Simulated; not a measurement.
**Beryllium, bcc: HSE06 after PBE**

Aim: see what exact exchange does to the levels, and what it costs. Spin polarisation is left out. The geometry was relaxed under PBE beforehand and is kept. Exact exchange is dear, so the k-mesh is coarse, and PBE is run on the same mesh for comparison.

Computed with an electronic-structure code (DFT, plane waves (420 eV) with PBE-made PAW files, scalar-relativistic; functionals as named at each step, unless a step says otherwise).

## (1) The starting structure

The structure is cubic, space group Im-3m (No. 229). Conventional cell: a = 2.501 Å, b = 2.501 Å, c = 2.501 Å, α = 90.00°, β = 90.00°, γ = 90.00°. Be (site symmetry m-3m) is surrounded by 8 Be at 2.17 Å.

As a file:

```
Be
1.0
    -1.25074    1.25074    1.25074
     1.25074   -1.25074    1.25074
     1.25074    1.25074   -1.25074
Be
1
Direct
  0.00000 0.00000 0.00000
```

## (2) PBE on the coarse mesh

The run with PBE.

input.yaml

```yaml
crystal:
  lattice:
    - [-1.2507363485, 1.2507363485, 1.2507363485]
    - [1.2507363485, -1.2507363485, 1.2507363485]
    - [1.2507363485, 1.2507363485, -1.2507363485]
  atoms:
    - { symbol: Be, position: [0.0, 0.0, 0.0] }
hamiltonian:
  xc: pbe
  pseudopotentials:
    kind: paw
    paw:
      Be: "pseudopotentials/Be.paw"
basis:
  ecutwfc: 420
  fft_grid_basis: typed
kpoints:
  mp_grid: { grid: [9, 9, 9], shift: [0, 0, 0] }
magnetization:
  spin_polarized: false
scf:
  occupations: { method: fermi_dirac, width: 0.1 }
output:
  write_density: true
  write_potential: true
  elf: true
  volumetric_format: npy
```

Launch:

```bash
> dft run input.yaml --threads 4 --pin off --max-ram 8192MiB --backend cpu --events-out ev --progress --plain --runs-dir out
```

Output, cut to the lines that bear on the results:

```text
Warning: RAYON_NUM_THREADS=4 ignored (pool sized by the plan → 4); use --threads N
[...]
Pseudopotentials: kind: paw
Pseudopotential: Be, paw, valence charge 2, recommended cutoff 420 eV (normal), <dir>
Functional definition: PBE
[...]
Crystal: 1 atoms, lattice volume = 7.826 Å³
Basis set: ecut = 420 eV, 141 PW (Γ)
Bands: 5, of which v1, the nominal top of the filled ones, is band 1 counted from 1 (0 counted from 0)
Symmetry: 48 space group operations
Space group: Im-3m (ITA 229), of the structure as read, at distance tolerance 2.0e-5 Å
k-points: 35 of 729
[...]
SCF iter   1: F=—  HF=-92.681667 eV  |F-HF|=—  |Δ(HF+E_count)|=         —  Δρ=5.59e-4  dr2=1.04e-5  ethr=1.77e-3  ⟨swp⟩=4.5  Hψ=1605  notcnv=0
[...]
SCF iter   6: F=-92.681648 eV  HF=-92.681648 eV  |F-HF|=1.42e-14  |Δ(HF+E_count)|=  9.24e-13  Δρ=5.17e-8  dr2=9.33e-14  ethr=1.00e-12  ⟨swp⟩=1.0  Hψ=436  notcnv=0
[...]
SCF converged after 6 iterations
Free energy (F): -92.681648 eV
[...]
E sigma→0 (E₀):  -92.679351 eV
Entropy (-TS):   -0.004593 eV (-4.593 meV/atom)
Fermi energy:    9.191060 eV
[...]
--- Band table (eV; the first three rows and the last of 35) ---
  k-point 0: bands = ["-3.1840", "28.5165", "28.5165", "28.5165", "39.8580"]
[...]
```

Wall time 0.18 s (4 threads of Arm Neoverse V1, shared host); peak memory 0.22 GiB.

Axes a, b and c in the maps are those of this run's conventional cell (a, b, c = 2.501, 2.501, 2.501 Å).

Density in a lattice plane of the grid's cell (edges 2.50 and 2.50 Å, at 0.000 of the third edge), which holds Be.

Ten even steps from ' ' (0.05 e/Å³) to '@' (0.27 e/Å³):
```
..::--++##%%@@@@@@@@@@@@@@@@@@@@@@@@@@%%##++--::
--====**%%%%@@@@@@@@@@@@@@@@@@@@@@@@@@%%%%**====
++**####%%@@@@@@@@@@@@@@@@@@@@@@@@@@@@@@%%####**
##%%%%@@@@@@@@@@@@@@@@@@@@@@@@@@@@@@@@@@@@@@%%%%
@@@@@@@@@@@@@@@@@@@@@@@@@@@@@@@@@@@@@@@@@@@@@@@@
@@@@@@@@@@@@@@@@@@@@@@@@@@@@@@@@@@@@@@@@@@@@@@@@
@@@@@@@@@@@@@@@@@@@@@@@@@@@@@@@@@@@@@@@@@@@@@@@@
@@@@@@@@@@@@@@@@@@@@@@@@@@@@@@@@@@@@@@@@@@@@@@@@
@@@@@@@@@@@@@@@@@@@@@@@@@@@@@@@@@@@@@@@@@@@@@@@@
@@@@@@@@@@@@@@@@@@@@@@@@@@@@@@@@@@@@@@@@@@@@@@@@
@@@@@@@@@@@@@@@@@@@@@@@@@@@@@@@@@@@@@@@@@@@@@@@@
@@@@@@@@@@@@@@@@@@@@@@@@@@@@@@@@@@@@@@@@@@@@@@@@
@@@@@@@@@@@@@@@@@@@@@@@@@@@@@@@@@@@@@@@@@@@@@@@@
@@@@@@@@@@@@@@@@@@@@@@@@@@@@@@@@@@@@@@@@@@@@@@@@
@@@@@@@@@@@@@@@@@@@@@@@@@@@@@@@@@@@@@@@@@@@@@@@@
##%%%%@@@@@@@@@@@@@@@@@@@@@@@@@@@@@@@@@@@@@@%%%%
++**####%%@@@@@@@@@@@@@@@@@@@@@@@@@@@@@@%%####**
--====**%%%%@@@@@@@@@@@@@@@@@@@@@@@@@@%%%%**====
..::--++##%%@@@@@@@@@@@@@@@@@@@@@@@@@@%%##++--::
  ..::==**%%@@@@@@@@@@@@@@@@@@@@@@@@@@%%**==::..
```
Columns run along the first of these edges and rows up along the second, over one cell in 24 and 20 even steps from the bottom left corner. Atoms in the plane (fractional): Be at (0.00, 0.00).

ELF in the same plane.

Ten even steps from ' ' (0.00) to '@' (0.62):
```
          ::==**%%%%@@@@@@@@@@%%%%**==::        
        ..--++**%%@@@@@@@@@@@@@@%%**++--..      
      ..::==**##%%@@@@@@@@@@@@@@%%##**==::..    
..::::--==**##%%@@@@@@@@@@@@@@@@@@%%##**==--::::
--====++**##%%@@@@@@@@@@@@@@@@@@@@@@%%##**++====
******##%%%%@@@@@@@@@@@@@@@@@@@@@@@@@@%%%%##****
%%%%%%%%@@@@@@@@@@@@@@@@@@@@@@@@@@@@@@@@@@%%%%%%
@@@@@@@@@@@@@@@@@@@@@@@@@@@@@@@@@@@@@@@@@@@@@@@@
@@@@@@@@@@@@@@@@@@@@@@@@@@@@@@@@@@@@@@@@@@@@@@@@
@@@@@@@@@@@@@@@@@@@@@@@@@@@@@@@@@@@@@@@@@@@@@@@@
@@@@@@@@@@@@@@@@@@@@@@@@@@@@@@@@@@@@@@@@@@@@@@@@
@@@@@@@@@@@@@@@@@@@@@@@@@@@@@@@@@@@@@@@@@@@@@@@@
%%%%%%%%@@@@@@@@@@@@@@@@@@@@@@@@@@@@@@@@@@%%%%%%
******##%%%%@@@@@@@@@@@@@@@@@@@@@@@@@@%%%%##****
--====++**##%%@@@@@@@@@@@@@@@@@@@@@@%%##**++====
..::::--==**##%%@@@@@@@@@@@@@@@@@@%%##**==--::::
      ..::==**##%%@@@@@@@@@@@@@@%%##**==::..    
        ..--++**%%@@@@@@@@@@@@@@%%**++--..      
          ::==**%%%%@@@@@@@@@@%%%%**==::        
          ::--++##%%@@@@@@@@@@%%##++--::        
```
Columns run along the first of these edges and rows up along the second, over one cell in 24 and 20 even steps from the bottom left corner. Atoms in the plane (fractional): Be at (0.00, 0.00).

Both are smooth fields of the valence electrons: close to the nuclei they are not physical.

Outside the cores ELF peaks at 0.62 between the atoms, 1.4 Å from Be.

## (3) HSE06 on the coarse mesh

The run with HSE06.

input.yaml, as its differences from that of step 2:

```diff
@@ -8,3 +8,3 @@
 hamiltonian:
-  xc: pbe
+  xc: hse06
   pseudopotentials:
@@ -22,6 +22 @@
   occupations: { method: fermi_dirac, width: 0.1 }
-output:
-  write_density: true
-  write_potential: true
-  elf: true
-  volumetric_format: npy
```

Launch:

```bash
> dft run input.yaml --threads 4 --pin off --max-ram 8192MiB --backend cpu --events-out ev --progress --plain --runs-dir out
```

Output, cut to the lines that bear on the results:

```text
Warning: RAYON_NUM_THREADS=4 ignored (pool sized by the plan → 4); use --threads N
[...]
[... 2 set-up lines as earlier in the session ...]
Functional definition: HSE06
[...]
Crystal: 1 atoms, lattice volume = 7.826 Å³
Basis set: ecut = 420 eV, 141 PW (Γ)
Bands: 5, of which v1, the nominal top of the filled ones, is band 1 counted from 1 (0 counted from 0)
[... 2 set-up lines as earlier in the session ...]
k-points: 35 of 729
[...]
SCF iter   1: F=—  HF=-92.679083 eV  |F-HF|=—  |Δ(HF+E_count)|=         —  Δρ=6.36e-4  dr2=1.55e-5  ethr=1.77e-3  ⟨swp⟩=5.6  Hψ=776  notcnv=0
[...]
Frozen-core exchange: fock
[...]
hybrid outer 1: dexx = +1.393e-4 eV, tail = 1.65e-7 eV
[...]
Frozen-core exchange: fock
[...]
SCF iter   2: F=-92.772671 eV  HF=-92.772671 eV  |F-HF|=2.64e-12  |Δ(HF+E_count)|=  6.88e-10  Δρ=3.14e-6  dr2=3.56e-10  ethr=1.32e-11  ⟨swp⟩=1.9  Hψ=456  notcnv=0
[...]
hybrid outer 2: dexx = +2.028e-9 eV, tail = 7.47e-10 eV, Δε = 4.96e-4 eV (about 3.51e-5 eV left of the loop's levels)
hybrid SCF converged: 2 outer / 7 inner (+3 warm-up), last move |dexx| = 2.03e-9 eV, tail = 7.47e-10 eV
Stability not checked: this state was not tested for a lower state beside it, because the functional holds exact exchange (a hybrid, or Hartree-Fock), whose exchange loop this test does not read (fock_operator; see scf.lower_state_search)
Free energy (F): -92.772671 eV
Frozen-core exchange: fock
[...]
E sigma→0 (E₀):  -92.770568 eV
Entropy (-TS):   -0.004206 eV (-4.206 meV/atom)
Fermi energy:    9.379756 eV
[...]
--- Band table (eV; the first three rows and the last of 35) ---
  k-point 0: bands = ["-4.8404", "30.0238", "30.0238"]
[...]
  guard bands above this table: 2 of the run's 5 bands. The solve was not asked for them (output.publish_guard_bands: true or output.eigenvalues: true publishes all)
```

Wall time 1.5 s (4 threads of Arm Neoverse V1, shared host); peak memory 0.46 GiB.

## (4) Side by side

```tsv
functional	gap on the mesh	Fermi energy (eV)	SCF cycles	exchange loops	CPU time
PBE	none (levels filled in part)	9.191	6	-	0.35 s
HSE06	none (levels filled in part)	9.380	10	2	4.1 s
```

## (5) Outcome

| quantity | value |
| --- | --- |
| PBE: gap | none (levels filled in part) |
| HSE06: gap | none (levels filled in part) |
| HSE06: SCF cycles, exchange loops | 10, 2 |
| HSE06: CPU time over that of PBE | 12 |
| HSE06: relative to hcp | +107 meV/atom |

In words: Both PBE and HSE06 leave levels filled in part. HSE06 cost 12 times the CPU time of PBE. HSE06 needed 2 outer loops of the exchange operator. To compare with dense-mesh energies, the change of PBE from this mesh and smearing to its dense run (+16.5 meV/atom, from a run not shown) is added. Under HSE06 it lies 107 meV/atom above hcp (computed apart in the same way); on such meshes a few tens of meV are uncertain for metals. The total energies in the logs cannot be compared from one functional to another.
